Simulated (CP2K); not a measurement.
# BSiPNH7 (SMILES BP[SiH2]N): PM6

What is the vertical electron affinity of BSiPNH7 at PM6? 

Program for the calculation: CP2K 2026.2.

2 further runs of the same task are left out: 2 set aside as unsound or not needed.

## (1) The system as given

BSiPNH7: 11 atoms, total charge 0, spin state singlet. SMILES: `BP[SiH2]N`. The shape is that of a GFN2-xTB optimisation. This is one conformer, not always the lowest.

Bond lengths: B1–P2 1.823 Å, P2–Si3 2.232 Å, Si3–N4 1.714 Å, B1–H5 1.169 Å, B1–H6 1.171 Å, P2–H7 1.379 Å, Si3–H8 1.476 Å, Si3–H9 1.463 Å, N4–H10 1.005 Å, N4–H11 1.006 Å. Some angles: B1–P2–Si3 106.0°, P2–Si3–N4 103.3°, B1–P2–H7 103.5°, Si3–P2–H7 101.6°, P2–B1–H5 121.0°, P2–B1–H6 118.1°, P2–Si3–H8 112.2°, P2–Si3–H9 108.5°, N4–Si3–H8 114.3°, N4–Si3–H9 108.8°.

## (2) Energy and forces at PM6

molecule.inp reads:

```
&GLOBAL
  PROJECT_NAME molecule
  RUN_TYPE ENERGY_FORCE
  PRINT_LEVEL MEDIUM
&END GLOBAL
&FORCE_EVAL
  METHOD QUICKSTEP
  &DFT
    &QS
      METHOD PM6
      EPS_DEFAULT 1.0E-10
      &SE
        &COULOMB
          CUTOFF [angstrom] 50
          RC_RANGE [angstrom] 0
        &END COULOMB
        &EXCHANGE
          CUTOFF [angstrom] 50
          RC_RANGE [angstrom] 0
        &END EXCHANGE
      &END SE
    &END QS
    &POISSON
      PERIODIC NONE
      POISSON_SOLVER ANALYTIC
    &END POISSON
    &SCF
      SCF_GUESS ATOMIC
      EPS_SCF 1.0E-06
      MAX_SCF 150
      ADDED_MOS 2
      &DIAGONALIZATION
        ALGORITHM STANDARD
      &END DIAGONALIZATION
      &MIXING
        METHOD DIRECT_P_MIXING
        ALPHA 0.4
      &END MIXING
    &END SCF
    &PRINT
      &MOMENTS
        PERIODIC F
        REFERENCE COM
        MAX_MOMENT 1
      &END MOMENTS
      &MO ON
        ENERGIES T
        OCCUPATION_NUMBERS T
        NDIGITS 6
        &EACH
          QS_SCF 0
        &END EACH
        ADD_LAST NUMERIC
      &END MO
      &HIRSHFELD OFF
      &END HIRSHFELD
    &END PRINT
  &END DFT
  &SUBSYS
    &CELL
      ABC 15.2 18.4 14.5
      PERIODIC NONE
    &END CELL
    &COORD
      B     -0.396700     2.313190     0.497760
      P      0.696940     0.859610     0.612740
      Si    -0.483940    -0.861530    -0.177140
      N      0.634450    -2.159760    -0.132910
      H     -0.018240     3.315820     0.030820
      H     -1.445710     2.256600     1.014600
      H      1.607780     1.061090    -0.403440
      H     -1.043530    -0.587060    -1.514970
      H     -1.573700    -1.144260     0.757770
      H      0.397390    -3.063430    -0.504250
      H      1.625260    -1.990280    -0.180980
    &END COORD
    &TOPOLOGY
      &CENTER_COORDINATES
      &END CENTER_COORDINATES
    &END TOPOLOGY
  &END SUBSYS
  &PRINT
    &FORCES ON
    &END FORCES
  &END PRINT
&END FORCE_EVAL
```

On the command line:

```console
$ OMP_NUM_THREADS=1 cp2k.psmp -i molecule.inp -o molecule.out
```

Log:

```text
CP2K| version string:                                       CP2K version 2026.2
[...]
 GLOBAL| Method name                                                        CP2K
[...]
 GLOBAL| Run type                                                   ENERGY_FORCE
[...]
                             - Atoms:                                         11
[...]
                             - Spherical basis functions:                     33
[...]
 Number of electrons:                                                         24
[...]
     1 P_Mix/Diag. 0.40E+00    0.0     0.82102618       -13.9428346251 -1.39E+01
[...]
    17 DIIS/Diag.  0.52E-07    0.0     0.00000017       -20.1764266482 -4.65E-12
  *** SCF run converged in    17 steps ***
  Core-core repulsion energy [eV]:                           1209.52331796054386
  Core Hamiltonian energy [eV]:                              -852.57769209635035
  Two-electron integral energy [eV]:                        -1811.94823248327020
  Electronic energy [eV]:                                   -1758.55180833798522
  Total energy [eV]:                                         -549.02849037744147
  Atomic reference energy [eV]:                               545.89044151422092
  Heat of formation [kcal/mol]:                               -72.36513164261018
[...]
 SE_DIPOLE| Moment [Debye]         -1.06657849       1.86136941       2.40887339
 SE_DIPOLE| Derivative [a.u.]       0.00000000       0.00000000       0.00000000
 ENERGY| Total FORCE_EVAL ( QS ) energy [hartree]            -20.176426648186034
 FORCES| Atomic forces [hartree/bohr]
 FORCES|   Atom     x               y               z               |f|
 FORCES|      1 -3.88245025E-02  4.78771278E-02  5.84345772E-03   6.19169392E-02
 FORCES|      2 -4.41527765E-02 -1.34023352E-01 -1.75657291E-02   1.42198036E-01
 FORCES|      3  4.11275771E-02  8.27271428E-02  4.90495780E-02   1.04599803E-01
 FORCES|      4  1.59891608E-03  2.87389827E-03 -1.55171897E-02   1.58618725E-02
 FORCES|      5  3.34627494E-03  9.56724954E-03 -4.64542683E-03   1.11494309E-02
 FORCES|      6 -1.15127100E-02  2.68697739E-03  3.48621876E-03   1.23254233E-02
 FORCES|      7  4.01323969E-02  7.15541925E-03 -2.85091809E-02   4.97451776E-02
 FORCES|      8  2.67235579E-03 -1.45531325E-03  1.57588863E-03   3.42678378E-03
 FORCES|      9 -4.45199415E-03 -2.43256565E-04 -6.74649364E-04   4.50938770E-03
 FORCES|     10  3.98132430E-03 -7.68516515E-03  3.23056258E-03   9.23846531E-03
 FORCES|     11  6.08313809E-03 -9.48072792E-03  3.72647012E-03   1.18648789E-02
 FORCES| Sum     1.17961196E-16 -5.20417043E-16  7.63278329E-17
 FORCES| Total atomic force                                       5.39049794E-16
[...]
```

Wall time 0.42 s (1 thread of Arm Neoverse N1, shared host); peak memory 0.14 GiB.

## (3) The doublet anion

run.inp reads:

```
&GLOBAL
   PROJECT_NAME run
   RUN_TYPE ENERGY_FORCE
   PRINT_LEVEL MEDIUM
&END

&FORCE_EVAL
   METHOD QUICKSTEP
   &DFT
      CHARGE -1
      MULTIPLICITY 2
      SPIN_POLARIZED T
      &QS
         METHOD PM6
         EPS_DEFAULT 1.0E-10
         &SE
            &COULOMB
               CUTOFF [angstrom] 50
               RC_RANGE [angstrom] 0
            &END
            &EXCHANGE
               CUTOFF [angstrom] 50
               RC_RANGE [angstrom] 0
            &END
         &END
      &END
      ! no periodic images
      &POISSON
         PERIODIC NONE
         POISSON_SOLVER ANALYTIC
      &END
      ! SCF settings
      &SCF
         SCF_GUESS ATOMIC
         EPS_SCF 1.0E-06
         MAX_SCF 50
         &OT
            MINIMIZER DIIS
            PRECONDITIONER FULL_SINGLE_INVERSE
         &END
         &OUTER_SCF
            EPS_SCF 1.0E-06
            MAX_SCF 5
         &END
      &END
      &PRINT
         &MOMENTS
            PERIODIC F
            REFERENCE COM
            MAX_MOMENT 1
         &END
         &MO_CUBES
            NLUMO 5
            NHOMO -1
            WRITE_CUBE F
         &END
         &HIRSHFELD OFF
         &END
      &END
   &END
   &SUBSYS
      &CELL
         ABC 15.2 18.4 14.5
         PERIODIC NONE
      &END
      &COORD
         B     -0.396700     2.313190     0.497760
         P      0.696940     0.859610     0.612740
         Si    -0.483940    -0.861530    -0.177140
         N      0.634450    -2.159760    -0.132910
         H     -0.018240     3.315820     0.030820
         H     -1.445710     2.256600     1.014600
         H      1.607780     1.061090    -0.403440
         H     -1.043530    -0.587060    -1.514970
         H     -1.573700    -1.144260     0.757770
         H      0.397390    -3.063430    -0.504250
         H      1.625260    -1.990280    -0.180980
      &END
      &TOPOLOGY
         &CENTER_COORDINATES
         &END
      &END
   &END
   ! extra output
   &PRINT
      &FORCES ON
      &END
   &END
&END
```

On the command line:

```console
$ OMP_NUM_THREADS=1 cp2k.psmp run.inp > run.out
```

Log (excerpt; [...] marks lines left out):

```text
CP2K| version string:                                       CP2K version 2026.2
[...]
 GLOBAL| Method name                                                        CP2K
[...]
 GLOBAL| Run type                                                   ENERGY_FORCE
[...]
                             - Atoms:                                         11
[...]
                             - Spherical basis functions:                     33
[...]
 Number of electrons:                                                         13
[...]
     1 OT DIIS     0.80E-01    0.0     0.11469242       -15.1506957260 -1.52E+01
[...]
    33 OT DIIS     0.80E-01    0.0     0.00000080       -20.2065068991 -1.19E-09
  *** SCF run converged in    33 steps ***
  Core-core repulsion energy [eV]:                           1209.52331796054386
  Core Hamiltonian energy [eV]:                              -872.05161746986653
  Two-electron integral energy [eV]:                        -1774.63743224688960
  Electronic energy [eV]:                                   -1759.37033359331144
  Total energy [eV]:                                         -549.84701563276747
  Atomic reference energy [eV]:                               545.89044151422092
  Heat of formation [kcal/mol]:                               -91.24077394018619
[...]
 SE_DIPOLE| Moment [Debye]         -2.71175754       8.62468682       3.03760017
 SE_DIPOLE| Derivative [a.u.]       0.00000000       0.00000000       0.00000000
 *** WARNING in qs_scf_post_se.F:140 :: Printing of MO cube files not ***
 *** implemented for Semi-Empirical method.                           ***
 ENERGY| Total FORCE_EVAL ( QS ) energy [hartree]            -20.206506899609742
[...]
```

Run time: 2.2 s. Hardware: 1 thread of Arm Neoverse N1, shared host; peak memory 0.14 GiB.

## (4) Summary of results

At PM6:

| quantity | value |
| --- | --- |
| singlet BSiPNH7: total energy | -20.17643 Eh |
| singlet BSiPNH7: dipole moment | 3.23 D |
| singlet BSiPNH7: HOMO energy | -9.52 eV |
| singlet BSiPNH7: LUMO energy | -0.55 eV |
| singlet BSiPNH7: HOMO–LUMO gap | 8.97 eV |
| singlet BSiPNH7: heat of formation at this unrelaxed shape | -72.4 kcal/mol |
| singlet BSiPNH7: largest force on an atom | 7.312 eV/Å |
| doublet anion: total energy | -20.20651 Eh |
| doublet anion: heat of formation at this unrelaxed shape | -91.2 kcal/mol |
| doublet anion: largest force on an atom | 7.771 eV/Å |
| vertical electron affinity (to the doublet anion) | 0.819 eV |

What this shows: At fixed nuclei the extra electron is bound by 0.82 eV (18.9 kcal/mol). The largest force (singlet BSiPNH7) is 7.31 eV/Å: too large for a shape near rest, so the state or the gradient is in doubt. A minimal valence basis can't be trusted even for the sign of an electron affinity.
